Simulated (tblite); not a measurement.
# GFN1-xTB run of BSiH3F2 (SMILES B[SiH](F)F)

Aim: the electronic atomisation energy of BSiH3F2 at GFN1-xTB, from 5 runs. 

The results are computed with tblite 0.8.0.

17 further runs of the same task are left out: 17 set aside as unsound or not needed.

### Step 1. Starting point

BSiH3F2: 7 atoms, total charge 0, spin state singlet. SMILES: `B[SiH](F)F`. The shape was relaxed beforehand at GFN1-xTB.

Bond lengths: B1–Si2 1.990 Å, Si2–F3 1.592 Å, Si2–F4 1.592 Å, B1–H5 1.194 Å, B1–H6 1.198 Å, Si2–H7 1.443 Å. Angles: B1–Si2–F3 108.2°, B1–Si2–F4 108.3°, F3–Si2–F4 107.3°, B1–Si2–H7 123.0°, F3–Si2–H7 104.5°, F4–Si2–H7 104.5°, Si2–B1–H5 126.7°, Si2–B1–H6 121.4°, H5–B1–H6 111.9°.

### Step 2. The harmonic vibrations at GFN1-xTB

The input, input.xyz:

```xyz
7

B     -0.732964     0.947686    -0.103879
Si     0.545523    -0.573795    -0.002786
F      0.999768    -0.742893     1.513205
F     -0.224532    -1.903423    -0.417709
H     -0.614427     1.936086    -0.764062
H     -1.749187     0.953637     0.531384
H      1.775828    -0.617298    -0.756153
```

The input, xtb_job.py:

```python
import json
import numpy as np
from tblite.interface import Calculator
from tblite.interface import symbols_to_numbers
from ase.data import atomic_masses

symbols = list(map(str, np.loadtxt("input.xyz", skiprows=2, usecols=0, dtype=str, ndmin=1)))
numbers = np.array(symbols_to_numbers(symbols))
positions = np.loadtxt("input.xyz", skiprows=2, usecols=(1, 2, 3), ndmin=2) / 0.529177210903

calc = Calculator("GFN1-xTB", numbers, positions, charge=0, uhf=0)
calc.set("verbosity", 0)
calc.set("accuracy", 0.01)
res = calc.singlepoint()
h = 0.005  # bohr
n = positions.size
H, D = np.zeros((n, n)), np.zeros((n, 3))
for a in range(n):
    g, d = [], []
    for sign in (1, -1):
        x = positions.ravel().copy()
        x[a] += sign * h
        calc.update(x.reshape(-1, 3))
        y = calc.singlepoint()
        g.append(y.get('gradient').ravel())
        d.append(y.get('dipole'))
    H[a], D[a] = (g[0] - g[1]) / (2 * h), (d[0] - d[1]) / (2 * h)
mass = np.repeat(atomic_masses[numbers], 3)
H = (H + H.T) / 2 / np.sqrt(np.outer(mass, mass))
# project out translations and rotations
com = positions - atomic_masses[numbers] @ positions / atomic_masses[numbers].sum()
T = [np.tile(v, len(numbers)) for v in np.eye(3)] + [np.cross(com, v).ravel() for v in np.eye(3)]
U, sv, _ = np.linalg.svd((np.array(T) * np.sqrt(mass)).T)
Q = U[:, (sv > 1e-3 * sv.max()).sum():]
w, V = np.linalg.eigh(Q.T @ H @ Q)
freq = np.sign(w) * np.sqrt(np.abs(w)) * 5140.487
inten = (((Q @ V).T / np.sqrt(mass)) @ D) ** 2
inten = inten.sum(axis=1) * 974.88
print(f"E = {res.get('energy'):.8f} Eh, max gradient {np.abs(res.get('gradient')).max():.2e} Eh/bohr")
print("mode   frequency/cm^-1   IR/(km/mol)")
for i, (v, s) in enumerate(zip(freq, inten), 1):
    print(f"{i:4d} {v:14.2f} {s:14.3f}")
zpe = freq[freq > 0].sum() / 2 / 219474.63
print(f"imaginary modes: {(freq < -10).sum()}, zero-point energy {zpe:.6f} Eh = {zpe * 627.5095:.4f} kcal/mol")
out = {k: np.asarray(res.get(k)).tolist() for k in ("energy", "gradient", "charges", "dipole", "orbital-energies", "orbital-occupations")}
out.update(symbols=symbols, positions=(positions * 0.529177210903).tolist(), frequencies=freq.tolist(), intensities=inten.tolist(), zpe=zpe)
json.dump(out, open("results.json", "w"))
```

Command:

```bash
$ python xtb_job.py
```

Output:

```text
E = -15.27096171 Eh, max gradient 2.81e-05 Eh/bohr
mode   frequency/cm^-1   IR/(km/mol)
   1          83.67          1.693
   2         174.54          1.792
   3         209.77         22.326
   4         255.30         36.695
   5         565.39         78.128
   6         661.57         40.587
   7         690.00         95.346
   8         730.48        211.133
   9         753.40          1.070
  10         789.79        184.619
  11         834.18        242.826
  12        1225.54         27.825
  13        2247.21        227.451
  14        2462.22        104.882
  15        2500.24        170.667
imaginary modes: 0, zero-point energy 0.032312 Eh = 20.2761 kcal/mol
```

Wall time 0.5 s (1 thread of Intel Xeon at 2.70GHz, shared host).

### Step 3. The B atom: the energy at GFN1-xTB

The input, script.py:

```python
import json
import numpy as np
from ase import Atoms
from tblite.ase import TBLite
from ase.units import kJ, mol as mol_
from ase.units import Debye

molecule = Atoms(
    symbols=["B"],
    positions=[
        [0.000000, 0.000000, 0.000000],
    ],
)
start = molecule.get_positions()

molecule.calc = TBLite(
    method="GFN1-xTB",
    charge=0,
    multiplicity=2,
    accuracy=0.1,
    spin_polarization=1.0,
    verbosity=0,
)
print(f"Energy: {molecule.get_potential_energy() / (kJ / mol_):.6f} kJ/mol")
print(f"Dipole: {np.linalg.norm(molecule.get_dipole_moment()) / Debye:.4f} D")
for a, q in zip(molecule, molecule.get_charges()):
    print(f"{a.symbol}{a.index + 1} {q:+.4f}")
json.dump(dict(energy=molecule.get_potential_energy(), forces=molecule.get_forces().tolist(), dipole=molecule.get_dipole_moment().tolist(), charges=molecule.get_charges().tolist(),
               symbols=molecule.get_chemical_symbols(), start=start.tolist(), final=molecule.positions.tolist()), open("results.json", "w"))
```

Run the same way, it converges to -1.20966 Eh (log not shown).

### Step 4. The F atom: the energy at GFN1-xTB

The input, calc.py:

```python
import json
import numpy as np
from tblite.interface import Calculator
from tblite.interface import symbols_to_numbers

geometry = """
F      0.000000     0.000000     0.000000
"""
lines = [l.split() for l in geometry.strip().splitlines()]
symbols = [l[0] for l in lines]
numbers = np.array(symbols_to_numbers(symbols))
positions = np.array([l[1:4] for l in lines], float) / 0.529177210903

xtb = Calculator("GFN1-xTB", numbers, positions, charge=0, uhf=1)
xtb.set("accuracy", 0.1)
xtb.add("spin-polarization", 1.0)
sp = xtb.singlepoint()

print(f"Energy: {sp.get('energy') * 2625.4996:.8f} kJ/mol")
eps = np.atleast_2d(sp.get("orbital-energies")) * 27.211386
occ = np.atleast_2d(sp.get("orbital-occupations"))
filled = occ.sum(axis=0) if eps.shape[0] == 1 else occ[0]
homo = np.nonzero(filled > 0.5)[0].max()
print("  MO   occupation   energy/eV")
for i in range(max(0, homo - 4), min(eps.shape[1], homo + 5)):
    print(f"{i + 1:4d} {filled[i]:10.4f} {eps[0, i]:12.4f}")
mu = sp.get("dipole") * 2.541746
print(f"dipole: {np.linalg.norm(mu):.4f} D, components " + " ".join(f"{c:.4f}" for c in mu))
q = sp.get("charges")
print("Charges:", " ".join(f"{s}{i + 1}={c:+.4f}" for i, (s, c) in enumerate(zip(symbols, q))))
out = {k: np.asarray(sp.get(k)).tolist() for k in ("energy", "gradient", "charges", "dipole", "orbital-energies", "orbital-occupations")}
out.update(symbols=symbols, positions=(positions * 0.529177210903).tolist())
json.dump(out, open("results.json", "w"))
```

Run the same way, it converges to -5.01191 Eh (log not shown).

### Step 5. The H atom: the energy at GFN1-xTB

The input, geom.xyz:

```xyz
1
start geometry
H      0.000000     0.000000     0.000000
```

The input, calc.py:

```python
"""GFN1-xTB single point"""
import json
import numpy as np
from tblite.interface import Calculator
from tblite.interface import symbols_to_numbers

symbols = list(map(str, np.loadtxt("geom.xyz", skiprows=2, usecols=0, dtype=str, ndmin=1)))
numbers = np.array(symbols_to_numbers(symbols))
positions = np.loadtxt("geom.xyz", skiprows=2, usecols=(1, 2, 3), ndmin=2) / 0.529177210903

calc = Calculator("GFN1-xTB", numbers, positions, charge=0, uhf=1)
calc.set("verbosity", 0)
calc.set("accuracy", 0.1)
calc.add("spin-polarization", 1.0)
sp = calc.singlepoint()

print(f"Total energy: {sp.get('energy') * 2625.4996:.8f} kJ/mol")
eps = np.atleast_2d(sp.get("orbital-energies")) * 27.211386
occ = np.atleast_2d(sp.get("orbital-occupations"))
filled = occ.sum(axis=0) if eps.shape[0] == 1 else occ[0]
homo = np.nonzero(filled > 0.5)[0].max()
print(f"HOMO {eps[0, homo]:.4f} eV")
if homo + 1 < eps.shape[1]:
    print(f"LUMO {eps[0, homo + 1]:.4f} eV, gap {eps[0, homo + 1] - eps[0, homo]:.4f} eV")
mu = sp.get("dipole") * 2.541746
print(f"dipole: {np.linalg.norm(mu):.4f} D, components " + " ".join(f"{c:.4f}" for c in mu))
q = sp.get("charges")
print("Charges:", " ".join(f"{s}{i + 1}={c:+.4f}" for i, (s, c) in enumerate(zip(symbols, q))))
out = {k: np.asarray(sp.get(k)).tolist() for k in ("energy", "gradient", "charges", "dipole", "orbital-energies", "orbital-occupations")}
out.update(symbols=symbols, positions=(positions * 0.529177210903).tolist())
json.dump(out, open("results.json", "w"))
```

Run the same way, it converges to -0.43724 Eh (log not shown).

### Step 6. The Si atom: a single-point energy at GFN1-xTB

The input, xtb_job.py:

```python
# GFN1-xTB single point with ASE
import json
import numpy as np
from ase import Atoms
from tblite.ase import TBLite
from ase.units import Hartree
from ase.units import Debye

atoms = Atoms(
    symbols=["Si"],
    positions=[
        [0.000000, 0.000000, 0.000000],
    ],
)
start = atoms.get_positions()

atoms.calc = TBLite(
    method="GFN1-xTB",
    multiplicity=3,
    accuracy=0.1,
    spin_polarization=1.0,
    verbosity=0,
)
print(f"Energy: {atoms.get_potential_energy() / Hartree:.6f} Eh")
print(f"Dipole: {np.linalg.norm(atoms.get_dipole_moment()) / Debye:.4f} D")
print("Charges:", np.round(atoms.get_charges(), 4))
json.dump(dict(energy=atoms.get_potential_energy(), forces=atoms.get_forces().tolist(), dipole=atoms.get_dipole_moment().tolist(), charges=atoms.get_charges().tolist(),
               symbols=atoms.get_chemical_symbols(), start=start.tolist(), final=atoms.positions.tolist()), open("results.json", "w"))
```

Run the same way, it converges to -1.65220 Eh (log not shown).

### Step 7. Outcome

At GFN1-xTB:

```
                                     quantity         value
                       molecule: total energy  -15.27096 Eh
                      molecule: dipole moment        1.93 D
                        molecule: HOMO energy     -11.70 eV
                        molecule: LUMO energy      -8.73 eV
                      molecule: HOMO–LUMO gap       2.98 eV
           molecule: largest force on an atom    0.002 eV/Å
         molecule: lowest harmonic wavenumber       84 cm⁻¹
        molecule: highest harmonic wavenumber     2500 cm⁻¹
                  molecule: zero-point energy   84.8 kJ/mol
                         B atom: total energy   -1.20966 Eh
                        B atom: dipole moment        0.00 D
             B atom: largest force on an atom    0.000 eV/Å
                         F atom: total energy   -5.01191 Eh
                        F atom: dipole moment        0.00 D
F atom: HOMO energy (as the program lists it)     -18.09 eV
             F atom: largest force on an atom    0.000 eV/Å
                         H atom: total energy   -0.43724 Eh
                        H atom: dipole moment        0.00 D
H atom: HOMO energy (as the program lists it)     -12.87 eV
             H atom: largest force on an atom    0.000 eV/Å
                        Si atom: total energy   -1.65220 Eh
                       Si atom: dipole moment        0.00 D
            Si atom: largest force on an atom    0.000 eV/Å
                electronic atomisation energy     29.213 eV
```

What this shows: Taking the molecule apart into free atoms costs 29.21 eV (674 kcal/mol), before zero-point energy and without spin-orbit coupling. Tight-binding and semi-empirical models aren't fitted to free atoms, so this value can be far from the true one. All 15 modes (molecule) are real, so the shape is a minimum at this level. Mulliken charges (molecule) run from -0.23 on F3 to +0.47 on Si2.
